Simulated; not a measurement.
# CH₄AlClO: a reaction over two bond lengths

Computed with an electronic-structure code. Level: RKS SPW92 (LDA)/def2-SVP.

### 1 Reference: CH₄AlClO by itself

File input.yaml:

```yaml
crystal:
  periodic: [false, false, false]
  atoms:
    - { symbol: Al, position_ang: [-0.626686, -0.243665, 2.071389] }
    - { symbol: O, position_ang: [-0.487636, -0.773012, -0.040177] }
    - { symbol: C, position_ang: [0.29617, -0.010864, -0.96949] }
    - { symbol: H, position_ang: [0.221731, -1.484739, 0.752349] }
    - { symbol: Cl, position_ang: [-0.842014, 1.903879, 1.865317] }
    - { symbol: H, position_ang: [1.089134, 0.592178, -0.47438] }
    - { symbol: H, position_ang: [-0.401812, 0.689934, -1.470043] }
    - { symbol: H, position_ang: [0.751214, -0.673611, -1.735064] }
basis:
  gaussian: { orbitals: def2-SVP }
hamiltonian:
  xc: lda
output:
  forces: true
relax:
  f_tol: 0.02
  max_steps: 120
  constraints: [{ distance: [1, 3] }, { distance: [0, 1] }, { distance: [0, 3] }]
  escape_saddle: false
```

Started as:

```bash
$ dft run input.yaml --threads 1 --pin off --max-ram 2560MiB --backend cpu --events-out ev --progress --plain --runs-dir out
```

Q: Estimate wall time and peak memory on 1 thread of Arm Neoverse V1, shared host.

About 21 s, with a peak of 0.14 GiB.
